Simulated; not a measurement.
# Cd2TeO: how the settings move a single-point run

How sensitive is a single-point run of Cd2TeO to its settings? A reference run comes first, then six runs with altered input. The cell is built on a prototype (ordering on zincblende) and needn't be the phase found in nature.

Computed with an electronic-structure code (reference: DFT, PBE, plane waves, PAW, unless a step's input says otherwise).

**1. The starting structure**

It takes space group P-4m2 (No. 115, tetragonal). Conventional cell: a = 4.205 Å, b = 4.205 Å, c = 5.401 Å, α = 90.00°, β = 90.00°, γ = 90.00°. O (site symmetry -4m2) is surrounded by 4 Cd at 2.27 Å. Around Cd (site symmetry 2mm) lie 2 O at 2.27 Å and 2 Te at 2.79 Å. Te (site symmetry -4m2) is surrounded by 4 Cd at 2.79 Å.

Coordinates:

```
O Cd Te
1.0
     4.20513    0.00000    0.00000
     0.00000    4.20513    0.00000
     0.00000    0.00000    5.40071
O Cd Te
1 2 1
Direct
  0.00000 0.00000 0.00000
  0.00000 0.50000 0.83989
  0.50000 0.00000 0.16011
  0.50000 0.50000 0.50000
```

**2. The reference run**

input.yaml

```yaml
crystal:
  lattice:
    - [4.2051349867, 0.0, 0.0]
    - [0.0, 4.2051349867, 0.0]
    - [0.0, 0.0, 5.4007120652]
  atoms:
    - { symbol: O, position: [0.0, 0.0, 0.0] }
    - { symbol: Cd, position: [0.0, 0.5, 0.8398944457] }
    - { symbol: Te, position: [0.5, 0.5, 0.5] }
    - { symbol: Cd, position: [0.5, 0.0, 0.1601055543] }
kpoints:
  mp_grid: { grid: [4, 4, 4] }
hamiltonian:
  xc: pbe
scf:
  occupations: { method: fermi_dirac, width: 0.02 }
  n_extra_bands: 5
output:
  forces: true
  stress: true
  eigenvalues: true
```

Launch:

```console
$ dft run input.yaml --threads 4 --pin off --max-ram 3686MiB --backend cpu --events-out ev --progress --plain --runs-dir out
```

Log, cut to the lines that bear on the results:

```text
Warning: RAYON_NUM_THREADS=4 ignored (pool sized by the plan → 4); use --threads N
scf.n_extra_bands = 5 over 31 filled bands (N_el = 62.0): the run solves 36 bands
[...]
Pseudopotentials: kind: paw
Pseudopotential: O, paw, valence charge 6, recommended cutoff 420 eV (normal), O.paw
Pseudopotential: Cd, paw, valence charge 20, recommended cutoff 420 eV (normal), Cd.paw
Pseudopotential: Te, paw, valence charge 16, recommended cutoff 420 eV (normal), Te.paw
Functional definition: PBE
[...]
Crystal: 4 atoms, lattice volume = 95.502 Å³
Basis set: ecut = 420 eV, 1839 PW (Γ), exchange–correlation on 60×60×80 points (8 copies of the dense FFT grid, shifted against one another)
Bands: 36, of which v1, the nominal top of the filled ones, is band 31 counted from 1 (30 counted from 0)
Symmetry: 8 space group operations
Space group: P-4m2 (ITA 115), of the structure as read, at distance tolerance 4.6e-5 Å
k-points: 18 of 64 (time reversal used)
[...]
SCF iter   1: F=—  HF=-24056.011313 eV  |F-HF|=—  |Δ(HF+E_count)|=         —  Δρ=1.80e-3  dr2=5.63e-3  ethr=1.77e-3  ⟨swp⟩=6.9  Hψ=2554  notcnv=0
[...]
SCF iter   7: F=-24056.010564 eV  HF=-24056.010564 eV  |F-HF|=8.10e-9  |Δ(HF+E_count)|=   2.46e-8  Δρ=3.98e-6  dr2=9.78e-9  ethr=1.61e-10  ⟨swp⟩=9.0  Hψ=2712  notcnv=0
[...]
SCF converged after 7 iterations
Free energy (F): -24056.010564 eV
[...]
E sigma→0 (E₀):  -24056.010043 eV
Entropy (-TS):   -0.001042 eV (-0.261 meV/atom)
Fermi energy:    8.983140 eV
[...]
--- Forces (eV/Å), atoms counted from 1 ---
  atom   1  O     -0.00000000     0.00000000     0.00000000
  atom   2  Cd    -0.00000000     0.00000000    -0.07361739
  atom   3  Te     0.00000000     0.00000000    -0.00000000
  atom   4  Cd    -0.00000000     0.00000000     0.07361739
[...]
--- Stress (GPa, compression-positive) ---
        2.213142       0.000000       0.000000
        0.000000       2.213142      -0.000000
        0.000000      -0.000000       1.856111
  P = ⅓ Tr σ = 2.0941 GPa (20.941 kbar)
--- Band table (eV; the first three rows and the last of 18) ---
[...]
```

Wall time 2.7 s (4 threads of Arm Neoverse N1, shared host); peak memory 0.38 GiB.

**3. A run with other settings**

Edit input.yaml of step 2 so:

```diff
@@ -15,3 +15,3 @@
 scf:
-  occupations: { method: fermi_dirac, width: 0.02 }
+  occupations: { method: fixed }
   n_extra_bands: 5
```

Launch:

```console
$ dft run input.yaml --threads 4 --pin off --max-ram 3686MiB --backend cpu --events-out ev --progress --plain --runs-dir out
```

Log, cut to the lines that bear on the results:

```text
Warning: RAYON_NUM_THREADS=4 ignored (pool sized by the plan → 4); use --threads N
scf.n_extra_bands = 5 over 31 filled bands (N_el = 62.0): the run solves 36 bands
[...]
Pseudopotentials: kind: paw
Pseudopotential: O, paw, valence charge 6, recommended cutoff 420 eV (normal), O.paw
Pseudopotential: Cd, paw, valence charge 20, recommended cutoff 420 eV (normal), Cd.paw
Pseudopotential: Te, paw, valence charge 16, recommended cutoff 420 eV (normal), Te.paw
Functional definition: PBE
[...]
Crystal: 4 atoms, lattice volume = 95.502 Å³
Basis set: ecut = 420 eV, 1839 PW (Γ), exchange–correlation on 60×60×80 points (8 copies of the dense FFT grid, shifted against one another)
Bands: 36, of which v1, the nominal top of the filled ones, is band 31 counted from 1 (30 counted from 0)
Symmetry: 8 space group operations
Space group: P-4m2 (ITA 115), of the structure as read, at distance tolerance 4.6e-5 Å
k-points: 18 of 64 (time reversal used)
[...]
SCF iter   1: F=—  HF=-24056.005755 eV  |F-HF|=—  |Δ(HF+E_count)|=         —  Δρ=2.02e-3  dr2=7.30e-3  ethr=1.77e-3  ⟨swp⟩=4.9  Hψ=2112  notcnv=0  defer=52
[...]
SCF iter   8: F=-24056.004549 eV  HF=-24056.004549 eV  |F-HF|=2.56e-8  |Δ(HF+E_count)|=   1.92e-7  Δρ=3.78e-6  dr2=1.56e-8  ethr=1.61e-10  ⟨swp⟩=10.9  Hψ=2986  notcnv=0
WARN: a fill by count may have filled part of one level: at k-index 0 the highest filled band, 8.821716 eV, and the lowest empty band, 8.821716 eV, stand 7.105e-15 eV apart, within the solve's uncertainty, 3.162e-4 eV. If they are one level, whatever splits it, however little, can move [...]
SCF converged after 8 iterations
Free energy (F): -24056.004549 eV
[...]
E sigma→0 (E₀):  -24056.004549 eV
Fermi energy:    8.986814 eV
[...]
--- Forces (eV/Å), atoms counted from 1 ---
  atom   1  O     -0.00000000     0.00000000     0.00000000
  atom   2  Cd    -0.00000000     0.00000000    -0.08824537
  atom   3  Te     0.00000000     0.00000000    -0.00000000
  atom   4  Cd    -0.00000000     0.00000000     0.08824537
[...]
--- Stress (GPa, compression-positive) ---
        2.251465       0.000000       0.000000
        0.000000       2.251465      -0.000000
        0.000000      -0.000000       1.829608
  P = ⅓ Tr σ = 2.1108 GPa (21.108 kbar)
--- Band table (eV; the first three rows and the last of 18) ---
[...]
```

Run time: 3.3 s. Hardware: 4 threads of Arm Neoverse N1, shared host; peak memory 0.39 GiB.

**4. Can this result be trusted?**

The run converged and reported no error, with warnings (band overlap at count, metallic iterate, unresolved pair at count). Its log warns: «a fill by count may have filled part of one level: at k-index 0 the highest filled band, 8.821716 eV, and the lowest empty band, 8.821716 eV, stand 7.105e-15 eV apart ...»

The suspect setting: scf.occupations.method is fixed; scf.occupations.width is missing. What could go wrong: fixed occupations where they can't hold. The run converged, but that does not make its result sound.

The way back: set scf.occupations.method to fermi_dirac and scf.occupations.width to 0.02.

Changing the smearing moves the energy by +1.4 meV/atom (σ→0 values). Cost: 8 SCF cycles against 7.

**5. Changing settings: mp_grid.shift [0.5, 0.5, 0.5]**

Edit input.yaml of step 2 so:

```diff
@@ -11,3 +11,3 @@
 kpoints:
-  mp_grid: { grid: [4, 4, 4] }
+  mp_grid: { grid: [4, 4, 4], shift: [0.5, 0.5, 0.5] }
 hamiltonian:
```

Launch:

```console
$ dft run input.yaml --threads 4 --pin off --max-ram 3686MiB --backend cpu --events-out ev --progress --plain --runs-dir out
```

Log:

```text
Warning: RAYON_NUM_THREADS=4 ignored (pool sized by the plan → 4); use --threads N
scf.n_extra_bands = 5 over 31 filled bands (N_el = 62.0): the run solves 36 bands
Engine: dft, aarch64-unknown-linux-gnu
Pseudopotentials: kind: paw
Pseudopotential: O, paw, valence charge 6, recommended cutoff 420 eV (normal), O.paw
Pseudopotential: Cd, paw, valence charge 20, recommended cutoff 420 eV (normal), Cd.paw
Pseudopotential: Te, paw, valence charge 16, recommended cutoff 420 eV (normal), Te.paw
Functional definition: PBE
  parameter kappa = 0.804
  parameter beta = 0.06672455060314922
  exchange = pbe_x(kappa = kappa, mu = beta*pi^2/3)
  correlation = pbe_c(beta = beta)
Crystal: 4 atoms, lattice volume = 95.502 Å³
Basis set: ecut = 420 eV, 1839 PW (Γ), exchange–correlation on 60×60×80 points (8 copies of the dense FFT grid, shifted against one another)
Bands: 36, of which v1, the nominal top of the filled ones, is band 31 counted from 1 (30 counted from 0)
Symmetry: 8 space group operations
Space group: P-4m2 (ITA 115), of the structure as read, at distance tolerance 4.6e-5 Å
k-points: 6 of 64 (time reversal used)
Non-local potential: O, projectors of the file, l = 0: 2, l = 1: 2, l = 2: 1
Non-local potential: Cd, projectors of the file, l = 0: 3, l = 1: 2, l = 2: 2, l = 3: 1
Non-local potential: Te, projectors of the file, l = 0: 2, l = 1: 2, l = 2: 2, l = 3: 2
PAW form: soft (Blöchl's): semilocal exchange-correlation on the pseudo side does not see the compensation charge
PAW one-centre angular grid: O, 110 points (default); XC on 64 Gauss nodes
PAW one-centre angular grid: Cd, 590 points (default); XC on 64 Gauss nodes
PAW one-centre angular grid: Te, 590 points (default); XC on 64 Gauss nodes
Initial density: superposition of atomic densities (neutral atoms: chi_scale 0, normalization atom), corrected by the library's trained network
Initial wavefunctions: pseudopotential atomic-orbital guess
Functional: x = pbe(κ = 0.804, μ = 0.2195149727645171), c = pbe(β = 0.06672455060314922)
SCF iter   1: F=—  HF=-24056.072032 eV  |F-HF|=—  |Δ(HF+E_count)|=         —  Δρ=1.72e-3  dr2=5.10e-3  ethr=1.77e-3  ⟨swp⟩=7.0  Hψ=859  notcnv=0
preconditioner: auto → Resta (q_TF=auto, 2.539 Å⁻¹)  ε∞=5.2  [insulator: Δε(μ)=1.007 eV  Ē_g=11.133 eV  σ=0.020 eV  W_gap=1.00  n_scr=28 (ndim 8)  ℏωp=22.8 eV  f_vac=0.112  D(μ)=0.00/eV (n_scr^D=0)  ε∞_Penn≈5.2]
SCF iter   2: F=—  HF=-24056.071820 eV  |F-HF|=—  |Δ(HF+E_count)|=   2.11e-4  Δρ=1.01e-3  dr2=1.83e-3  ethr=8.22e-6  ⟨swp⟩=2.0  Hψ=397  notcnv=0  defer=5
SCF iter   3: F=—  HF=-24056.071699 eV  |F-HF|=—  |Δ(HF+E_count)|=   1.21e-4  Δρ=1.11e-3  dr2=1.32e-3  ethr=2.95e-6  ⟨swp⟩=2.0  Hψ=344  notcnv=0  defer=5
SCF iter   4: F=—  HF=-24056.071495 eV  |F-HF|=—  |Δ(HF+E_count)|=   2.05e-4  Δρ=2.37e-4  dr2=7.00e-5  ethr=2.13e-6  ⟨swp⟩=2.0  Hψ=333  notcnv=0  defer=5
SCF iter   5: F=—  HF=-24056.071490 eV  |F-HF|=—  |Δ(HF+E_count)|=   4.84e-6  Δρ=9.74e-5  dr2=1.40e-5  ethr=1.13e-7  ⟨swp⟩=2.7  Hψ=319  notcnv=0  defer=5
SCF iter   6: F=—  HF=-24056.071498 eV  |F-HF|=—  |Δ(HF+E_count)|=   8.66e-6  Δρ=3.27e-5  dr2=1.45e-6  ethr=2.26e-8  ⟨swp⟩=2.0  Hψ=313  notcnv=0  defer=5
SCF iter   7: F=—  HF=-24056.071501 eV  |F-HF|=—  |Δ(HF+E_count)|=   2.05e-6  Δρ=1.54e-5  dr2=2.39e-7  ethr=2.33e-9  ⟨swp⟩=2.0  Hψ=313  notcnv=0  defer=5
SCF iter   8: F=-24056.071501 eV  HF=-24056.071501 eV  |F-HF|=5.85e-8  |Δ(HF+E_count)|=   3.59e-7  Δρ=5.14e-6  dr2=3.24e-8  ethr=1.61e-10  ⟨swp⟩=8.8  Hψ=837  notcnv=0
SCF 1 converged in 8 iterations: F = -24056.071501 eV  dr2 = 3.24e-8
SCF converged after 8 iterations
Free energy (F): -24056.071501 eV
Harris-Foulkes:  -24056.071501 eV  (|F-HF|=5.85e-8)
Internal energy: -24056.071501 eV  (E = F + TS)
E sigma→0 (E₀):  -24056.071501 eV
Fermi energy:    9.028609 eV
--- Per-component energies (eV) ---
  E_band       = -1211.842030
  E_kinetic    = 1363.350806
  E_local      = -8929.389761  (includes V_loc(G=0)·N_el)
  E_nonlocal   = -193.573991
  E_hartree    = 4342.908192
  E_xc         = -550.677814
  E_vxc        = -640.372129  (∫ρ·V_xc dr)
  E_paw        = -12987.887998  (= ΣΔE_a)
  E_vpaw       = -1497.673122  (= ΣTr[D̂ρ^β])
  E_aug_tail   = 0.002181  (compensation charges beyond the density's cutoff)
  E_ewald      = -7100.803115
  E_smearing   = -0.000000  (= −TS)
  E_closure    = -0.000000  (closes the sum)
  Σ components = -24056.071501   (vs F -24056.071501, Δ=0.00e0)
--- Forces (eV/Å), atoms counted from 1 ---
  atom   1  O     -0.00000000     0.00000000     0.00000000
  atom   2  Cd    -0.00000000     0.00000000    -0.09514177
  atom   3  Te     0.00000000     0.00000000    -0.00000000
  atom   4  Cd    -0.00000000     0.00000000     0.09514177
  max |Σ_I F_I| component: 4.18e-16 eV/Å
--- Stress (GPa, compression-positive) ---
        1.909437       0.000000       0.000000
        0.000000       1.909437      -0.000000
        0.000000      -0.000000       1.833066
  P = ⅓ Tr σ = 1.8840 GPa (18.840 kbar)
--- Band table (eV; the first three rows and the last of 6) ---
  k-point 0: bands = ["-92.9600", "-92.9597", "-54.1095", "-54.1090", "-54.0637", "-54.0619", "-53.9304", "-53.9298", "-27.0651", "-27.0497", "-27.0497", "-26.9751", "-26.9673", "-8.3181", "-2.0823", "0.6711", "0.7254", "0.8161", "0.8564", "0.9067", "1.0078", "1.0943", "1.1329", "1.3080", "1.7154", "5.0378", "5.8868", "6.1659", "7.2949", "8.2554", "8.4737", "9.5174", "13.0662", "13.6977", "14.7738", "15.1854"]
  k-point 1: bands = ["-92.9600", "-92.9597", "-54.1095", "-54.1090", "-54.0637", "-54.0619", "-53.9304", "-53.9298", "-27.0650", "-27.0497", "-27.0497", "-26.9751", "-26.9673", "-8.3155", "-2.0018", "0.7072", "0.7398", "0.7709", "0.8660", "0.9117", "1.0064", "1.1117", "1.1289", "1.3150", "1.4446", "4.6733", "6.0667", "6.6168", "6.8646", "8.1524", "8.5390", "11.0638", "12.6933", "13.7856", "14.0142", "14.5323"]
  k-point 2: bands = ["-92.9599", "-92.9598", "-54.1100", "-54.1086", "-54.0631", "-54.0624", "-53.9310", "-53.9294", "-27.0646", "-27.0500", "-27.0497", "-26.9740", "-26.9676", "-8.2532", "-1.8882", "0.6834", "0.7074", "0.7765", "0.9172", "1.0112", "1.0835", "1.1473", "1.1641", "1.3054", "1.5203", "4.7464", "5.4118", "6.2977", "6.8085", "7.5309", "8.3900", "10.7003", "12.2055", "14.0378", "14.4548", "15.1651"]
  k-point 5: bands = ["-92.9599", "-92.9598", "-54.1110", "-54.1077", "-54.0629", "-54.0626", "-53.9322", "-53.9284", "-27.0642", "-27.0500", "-27.0500", "-26.9730", "-26.9679", "-8.1889", "-1.7369", "0.7038", "0.7465", "0.7554", "1.0172", "1.0461", "1.0903", "1.1173", "1.2435", "1.3916", "1.6695", "4.4781", "4.9746", "6.0128", "6.5053", "7.0572", "7.3566", "11.6717", "12.3493", "13.6991", "13.8015", "16.3538"]
```

It took 1.6 s on 4 threads of Arm Neoverse N1, shared host; peak memory 0.36 GiB.

Changing the k-point mesh moves the energy by -15.2 meV/atom, and a gap of 0.98 eV opens on the mesh and the largest force goes from 0.07 to 0.10 eV/Å. The energy is not variational in the mesh, so the sign tells nothing. A gap read on a mesh depends on which points the mesh holds, and a coarse mesh shifts the density too. Cost: 8 SCF cycles against 7, 1.6 s against 2.7 s.

(Continued in part 2 of 2.)
